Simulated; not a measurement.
A first try at a single point in a Gaussian basis of AlClH₃NOSi, SMILES O[SiH]1[NH][Al]1[Cl], using the program's Python interface.

Script `alclh3nosi.py`:
```python
'''Electronic structure of the AlClH3NOSi molecule.'''

import dft as az

geometry = (
    az.Crystal.molecule()
    .atom('O', (-0.6392, 1.0097, 1.5729))
    .atom('Si', (0.4441, 0.5145, 0.3918))
    .atom('N', (0.3796, -1.2802, 0.279))
    .atom('Al', (-0.3832, -0.735, -1.3312))
    .atom('Cl', (-2.0779, -0.9941, -2.8269))
    .atom('H', (-0.8934, 2.0021, 1.2947))
    .atom('H', (1.8541, 1.0046, 0.5537))
    .atom('H', (1.4081, -1.5786, 0.0103))
)

model = (
    geometry.calculation()
    .basis(gaussian='cc-pVDZ')
    .functional('blyp', dispersion='d3bj')
    .basis(500)
)
out = model.run(threads=1, pin='off')
r = out.report

print('reference energy %16.6f eV' % r['reference_energy_ev'])
print('total energy     %16.6f eV' % r['free_energy_ev'])
print('occupied orbitals outside the frozen core (up, down):', r['n_occupied'], ' frozen:', r['n_frozen'], ' virtual:', r['n_virtual'])
```

`python alclh3nosi.py` gives:
```text
Traceback (most recent call last):
  File "alclh3nosi.py", line 23, in <module>
    out = model.run(threads=1, pin='off')
  ...
dft.RefusalError: invalid value for `basis.gaussian`: such a run doesn't read basis.ecutwfc; remove what it names
```
(Library frames cut from the traceback.)

Find the fault and give the corrected script.

The fault: a plane-wave cutoff beside a Gaussian basis. The change:

```diff
--- before
+++ after
@@ -20,3 +20,2 @@
     .functional('blyp', dispersion='d3bj')
-    .basis(500)
 )
```

After the fix:

Running `python alclh3nosi.py` prints:
```text
reference energy    -30583.713516 eV
total energy        -30584.131188 eV
occupied orbitals outside the frozen core (up, down): [31, 31]  frozen: 0  virtual: [66, 66]
```

Total energies depend on the basis set; only differences at equal settings carry meaning. The geometry is a force-field or estimated start, not a minimum of this method, and the basis set is short of its limit. Total less reference energy is the dispersion correction. It ran for 4.3 s on 1 thread of Arm Neoverse V1, on a shared host, peak memory 0.2 GiB.
